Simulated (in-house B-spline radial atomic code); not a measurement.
# Th⁶⁺: ionisation energy by several methods

Aim: the ionisation energy of Th⁶⁺ by several methods, each as the difference of two self-consistent energies (Th⁶⁺ and the next ion, [Xe] 4f14 5d10 6s2 6p3).

Program: in-house B-spline radial atomic code version 1. Level of theory: non-relativistic, several functionals, spin-polarised; spherical all-electron atom at the radial basis limit. These are calculated values, not measurements, unless marked.

## (1) The system

| Quantity | Value |
| --- | --- |
| element | thorium (Z = 90) |
| charge | +6 |
| electrons | 84 |
| configuration | [Xe] 4f14 5d10 6s2 6p4 |
| nucleus | point |

The outer shells:

[Xe] 4f14 5d10 6s2 6p4
```
[Xe] core
4f [↑↓][↑↓][↑↓][↑↓][↑↓][↑↓][↑↓]
5d [↑↓][↑↓][↑↓][↑↓][↑↓]
6s [↑↓]
6p [↑↓][↑ ][↑ ]
```

Where spins are not typed, each open shell is filled with up spins first.

## (2) TPSS, a meta-GGA

Settings of the run:

```ini
Z = 90
electrons = 84.0
configuration = [Xe] 4f14 5d10 6s2 6p4
hamiltonian = nr
method = tpss,tpss
spin_polarised = True
```

Main fields of the result record, rounded:

```text
{
  "status": "converged",
  "scf [iteration, energy, orbital gradient]": [
    [1, -24355.9145501, 0.132],
    [2, -24355.9188523, 0.00246],
    [3, -24355.9189234, 0.000664],
    [4, -24355.9189245, 0.000274],
    [5, -24355.9189246, 3.15e-05],
    [6, -24355.9189246, 6.8e-06],
    [7, -24355.9189246, 3.11e-06],
    [8, -24355.9189246, 2.56e-07]
  ],
  "energy [hartree]": {"total": -24355.9189246, "kinetic": 24351.0560515, "nuclear": -57578.1641172, "coulomb": 9288.277841, "xc": -417.088699898},
  "orbitals [hartree, bohr; first row names the columns]": [
    ["name", "occ", "eps", "<r>", "<r^2>", "<1/r>", "r_max", "density_at_nucleus", "spin_orbit_zeta"],
    ["1s up", 1.0, -3530.7883, 0.016801, 0.00037706, 89.459, 0.011156, 229330.0, "-"],
    ["1s down", 1.0, -3530.7852, 0.016801, 0.00037706, 89.459, 0.011156, 229330.0, "-"],
    ["2s up", 1.0, -611.17248, 0.070383, 0.005802, 21.188, 0.060385, 25683.0, "-"],
    ["2s down", 1.0, -611.1714, 0.070383, 0.005802, 21.188, 0.060385, 25683.0, "-"],
    ["2p up", 3.0, -590.71155, 0.059381, 0.0042645, 21.229, 0.046763, "-", 61.398],
    ["2p down", 3.0, -590.70917, 0.059381, 0.0042645, 21.229, 0.046764, "-", 61.397],
    ["3s up", 1.0, -154.52945, 0.17555, 0.035087, 8.3258, 0.16344, 5915.4, "-"],
    ["3s down", 1.0, -154.52784, 0.17555, 0.035087, 8.3257, 0.16344, 5915.3, "-"],
    ["3p up", 3.0, -144.60627, 0.16662, 0.032065, 8.2856, 0.15324, "-", 13.778],
    ["3p down", 3.0, -144.60403, 0.16662, 0.032065, 8.2855, 0.15324, "-", 13.778],
    ["3d up", 5.0, -126.13795, 0.14456, 0.024331, 8.2315, 0.11966, "-", 2.2853],
    ["3d down", 5.0, -126.13567, 0.14456, 0.024331, 8.2315, 0.11966, "-", 2.2853],
    ["4s up", 1.0, -40.231807, 0.37621, 0.15913, 3.7502, 0.35759, 1564.5, "-"],
    ["4s down", 1.0, -40.229271, 0.3762, 0.15912, 3.7502, 0.35761, 1564.4, "-"],
    ["4p up", 3.0, -35.68978, 0.37628, 0.16031, 3.6705, 0.35462, "-", 3.499],
    ["4p down", 3.0, -35.686748, 0.37626, 0.16029, 3.6705, 0.35463, "-", 3.4989],
    ["4d up", 5.0, -27.261658, 0.37385, 0.16051, 3.5143, 0.3427, "-", 0.52563],
    ["4d down", 5.0, -27.258102, 0.37383, 0.16048, 3.5144, 0.34272, "-", 0.52567],
    ["5s up", 1.0, -10.577534, 0.78423, 0.68571, 1.7187, 0.74266, 385.77, "-"],
    ["5s down", 1.0, -10.569208, 0.78433, 0.68573, 1.718, 0.74296, 385.29, "-"],
    ["5p up", 3.0, -8.8539191, 0.81955, 0.75206, 1.6303, 0.76715, "-", 0.805],
    ["5p down", 3.0, -8.8454147, 0.81932, 0.75136, 1.6301, 0.76747, "-", 0.80443],
    ["4f up", 7.0, -15.657182, 0.36363, 0.15475, 3.2657, 0.29301, "-", 0.10544],
    ["4f down", 7.0, -15.653156, 0.36359, 0.1547, 3.266, 0.29301, "-", 0.10546],
    ["5d up", 5.0, -5.8637448, 0.91603, 0.94999, 1.4336, 0.82923, "-", 0.099738],
    ["5d down", 5.0, -5.8515758, 0.91389, 0.94473, 1.436, 0.82929, "-", 0.10003],
    ["6s up", 1.0, -3.4328354, 1.6472, 3.001, 0.78368, 1.5588, 85.63, "-"],
    ["6s down", 1.0, -3.3558653, 1.644, 2.9942, 0.78772, 1.5531, 87.217, "-"],
    ["6p up", 3.0, -2.8930206, 1.7812, 3.5155, 0.72138, 1.6764, "-", 0.16711],
    ["6p down", 1.0, -2.8152788, 1.7853, 3.5372, 0.72125, 1.6743, "-", 0.16786]
  ],
  "sum_r [bohr^k]": {"-1": 639.7574, "1": 41.22105, "2": 41.0294},
  "density_at_nucleus [bohr^-3]": 525926.4,
  "spin_density_at_nucleus [bohr^-3]": -0.954821,
  "mass_velocity [hartree]": -5637.861,
  "darwin [hartree]": 3959.297,
  "ionisation_energy [hartree]": 3.02352037
}
```

Run time: 0.41 s. Hardware: 1 thread, shared host.

The run also solves the next ion with the same method; the record keeps the difference, ionisation_energy. Meta-GGA runs start from a PBE run whose iterations are not counted.

## (3) LDA (VWN5)

The settings differ from step 2 so:

```diff
@@ -4,3 +4,3 @@
 hamiltonian = nr
-method = tpss,tpss
+method = lda,vwn
 spin_polarised = True
```

Results of the run:

```text
{
  "status": "converged",
  "iterations": 9,
  "energy [hartree]": {"total": -24346.6025769, "kinetic": 24339.7755063, "nuclear": -57567.5309023, "coulomb": 9288.87140656, "xc": -407.718587442},
  "orbitals [hartree, bohr; first row names the columns]": [
    ["name", "occ", "eps", "<r>"],
    ["1s up", 1.0, -3526.7408, 0.016812],
    ["1s down", 1.0, -3526.7374, 0.016812],
    ["2s up", 1.0, -610.644, 0.070424],
    ["2s down", 1.0, -610.64218, 0.070424],
    ["2p up", 3.0, -590.5131, 0.05939],
    ["2p down", 3.0, -590.5104, 0.05939],
    ["3s up", 1.0, -154.36403, 0.17571],
    ["3s down", 1.0, -154.36184, 0.17571],
    ["3p up", 3.0, -144.5409, 0.1667],
    ["3p down", 3.0, -144.53841, 0.1667],
    ["3d up", 5.0, -126.13281, 0.14457],
    ["3d down", 5.0, -126.13046, 0.14457],
    ["4s up", 1.0, -40.088703, 0.3769],
    ["4s down", 1.0, -40.084956, 0.37689],
    ["4p up", 3.0, -35.599954, 0.37676],
    ["4p down", 3.0, -35.596023, 0.37674],
    ["4d up", 5.0, -27.229974, 0.37408],
    ["4d down", 5.0, -27.225951, 0.37406],
    ["5s up", 1.0, -10.533139, 0.78392],
    ["5s down", 1.0, -10.523473, 0.78359],
    ["5p up", 3.0, -8.8256715, 0.81937],
    ["5p down", 3.0, -8.8151038, 0.81875],
    ["4f up", 7.0, -15.672265, 0.36365],
    ["4f down", 7.0, -15.668249, 0.36361],
    ["5d up", 5.0, -5.8589482, 0.91641],
    ["5d down", 5.0, -5.8443784, 0.91434],
    ["6s up", 1.0, -3.4325752, 1.6401],
    ["6s down", 1.0, -3.3759232, 1.6387],
    ["6p up", 3.0, -2.8937967, 1.7773],
    ["6p down", 1.0, -2.8363079, 1.78]
  ],
  "sum_r [bohr^k]": {"-1": 639.6392, "1": 41.20032, "2": 40.95602},
  "ionisation_energy [hartree]": 3.05297432
}
```

Run time: 0.32 s. Hardware: 1 thread, shared host.

## (4) revTPSS, a meta-GGA

The settings differ from step 3 so:

```diff
@@ -4,3 +4,3 @@
 hamiltonian = nr
-method = lda,vwn
+method = revtpss,revtpss
 spin_polarised = True
```

Results of the run:

```text
{
  "status": "converged",
  "iterations": 8,
  "energy [hartree]": {"total": -24354.1368286, "kinetic": 24349.2180561, "nuclear": -57576.4592312, "coulomb": 9288.39764149, "xc": -415.293294917},
  "orbitals [hartree, bohr; first row names the columns]": [
    ["name", "occ", "eps", "<r>"],
    ["1s up", 1.0, -3530.7835, 0.0168],
    ["1s down", 1.0, -3530.7808, 0.0168],
    ["2s up", 1.0, -611.144, 0.070387],
    ["2s down", 1.0, -611.14271, 0.070387],
    ["2p up", 3.0, -590.59195, 0.059392],
    ["2p down", 3.0, -590.58937, 0.059392],
    ["3s up", 1.0, -154.51031, 0.17558],
    ["3s down", 1.0, -154.50854, 0.17558],
    ["3p up", 3.0, -144.57083, 0.16666],
    ["3p down", 3.0, -144.5685, 0.16666],
    ["3d up", 5.0, -126.13941, 0.14457],
    ["3d down", 5.0, -126.13711, 0.14457],
    ["4s up", 1.0, -40.205418, 0.37634],
    ["4s down", 1.0, -40.202903, 0.37633],
    ["4p up", 3.0, -35.664634, 0.37641],
    ["4p down", 3.0, -35.661623, 0.37639],
    ["4d up", 5.0, -27.254827, 0.37389],
    ["4d down", 5.0, -27.25127, 0.37386],
    ["5s up", 1.0, -10.572462, 0.78415],
    ["5s down", 1.0, -10.566537, 0.78432],
    ["5p up", 3.0, -8.8492678, 0.8195],
    ["5p down", 3.0, -8.8429266, 0.81929],
    ["4f up", 7.0, -15.659937, 0.36361],
    ["4f down", 7.0, -15.655875, 0.36356],
    ["5d up", 5.0, -5.8631267, 0.91585],
    ["5d down", 5.0, -5.8518912, 0.91349],
    ["6s up", 1.0, -3.4373036, 1.6477],
    ["6s down", 1.0, -3.3549879, 1.6451],
    ["6p up", 3.0, -2.896751, 1.78],
    ["6p down", 1.0, -2.8141258, 1.7857]
  ],
  "sum_r [bohr^k]": {"-1": 639.7384, "1": 41.21768, "2": 41.01713},
  "ionisation_energy [hartree]": 3.02106763
}
```

Run time: 0.42 s. Hardware: 1 thread, shared host.

## (5) PBEsol, a GGA

Settings of the run:

```ini
Z = 90
electrons = 84.0
configuration = [Xe] 4f14 5d10 6s2 6p4
hamiltonian = nr
method = pbesol
spin_polarised = True
```

Results of the run:

```text
{
  "status": "converged",
  "iterations": 10,
  "energy [hartree]": {"total": -24351.3108859, "kinetic": 24345.9792946, "nuclear": -57573.9514147, "coulomb": 9289.12190528, "xc": -412.460671153},
  "orbitals [hartree, bohr; first row names the columns]": [
    ["name", "occ", "eps", "<r>"],
    ["1s up", 1.0, -3527.9454, 0.016808],
    ["1s down", 1.0, -3527.9422, 0.016808],
    ["2s up", 1.0, -610.79038, 0.070409],
    ["2s down", 1.0, -610.78881, 0.070409],
    ["2p up", 3.0, -590.55232, 0.059385],
    ["2p down", 3.0, -590.54969, 0.059385],
    ["3s up", 1.0, -154.39062, 0.17565],
    ["3s down", 1.0, -154.38865, 0.17565],
    ["3p up", 3.0, -144.53869, 0.16667],
    ["3p down", 3.0, -144.53631, 0.16667],
    ["3d up", 5.0, -126.11965, 0.14456],
    ["3d down", 5.0, -126.11738, 0.14456],
    ["4s up", 1.0, -40.110196, 0.37666],
    ["4s down", 1.0, -40.106675, 0.37664],
    ["4p up", 3.0, -35.60838, 0.37657],
    ["4p down", 3.0, -35.604615, 0.37655],
    ["4d up", 5.0, -27.226232, 0.37397],
    ["4d down", 5.0, -27.222324, 0.37394],
    ["5s up", 1.0, -10.532362, 0.78394],
    ["5s down", 1.0, -10.523485, 0.78371],
    ["5p up", 3.0, -8.8219328, 0.81939],
    ["5p down", 3.0, -8.8124694, 0.81884],
    ["4f up", 7.0, -15.658218, 0.36361],
    ["4f down", 7.0, -15.654275, 0.36358],
    ["5d up", 5.0, -5.8522623, 0.91636],
    ["5d down", 5.0, -5.8389747, 0.91406],
    ["6s up", 1.0, -3.4278394, 1.642],
    ["6s down", 1.0, -3.3605193, 1.639],
    ["6p up", 3.0, -2.8902887, 1.778],
    ["6p down", 1.0, -2.8208844, 1.78]
  ],
  "sum_r [bohr^k]": {"-1": 639.7106, "1": 41.19981, "2": 40.95312},
  "ionisation_energy [hartree]": 3.03299909
}
```

Wall time 0.25 s (1 thread, shared host).

## (6) The ladder

| method | rung | total energy (hartree) | ΔSCF (eV) | −ε highest (eV) | ΔSCF less tabulated (eV) |
| --- | --- | --- | --- | --- | --- |
| LDA (VWN5) | LDA | -24346.6026 | 83.076 | 77.180 (6p down) | +1.076 |
| PBEsol | GGA | -24351.3109 | 82.532 | 76.760 (6p down) | +0.532 |
| TPSS | meta-GGA | -24355.9189 | 82.274 | 76.608 (6p down) | +0.274 |
| revTPSS | meta-GGA | -24354.1368 | 82.207 | 76.576 (6p down) | +0.207 |

**Reading.** Tables give 82 ± 2 eV (tabulated theoretical; NIST Atomic Spectra Database) for the ionisation energy. revTPSS misses by +0.207 eV, the least, and LDA (VWN5) by +1.076 eV (1.3 %), the most. Mean absolute error by rung (exchange-only levels left out): LDA 1.08 eV, GGA 0.53 eV, meta-GGA 0.24 eV. The table's own uncertainty is as large as these misses, so the order means little. These runs lack relativity altogether, which can outweigh the gaps between the methods, so the nearest may be so by luck. These runs leave out relativity, which matters at this nuclear charge. Open shells are averaged (over orientations, and over spins where the run is restricted), while tables refer to the lowest levels. For the semilocal functionals minus the highest level recovers only 93 % of their own ΔSCF value, a mark of self-interaction.

Cost against accuracy (CPU time on one thread of a shared host; * marks runs that also wrote radial tables):

| method | CPU time | miss (eV) |
| --- | --- | --- |
| PBEsol | 0.25 s | +0.532 |
| LDA (VWN5) | 0.32 s | +1.076 |
| TPSS | 0.41 s | +0.274 |
| revTPSS | 0.42 s | +0.207 |
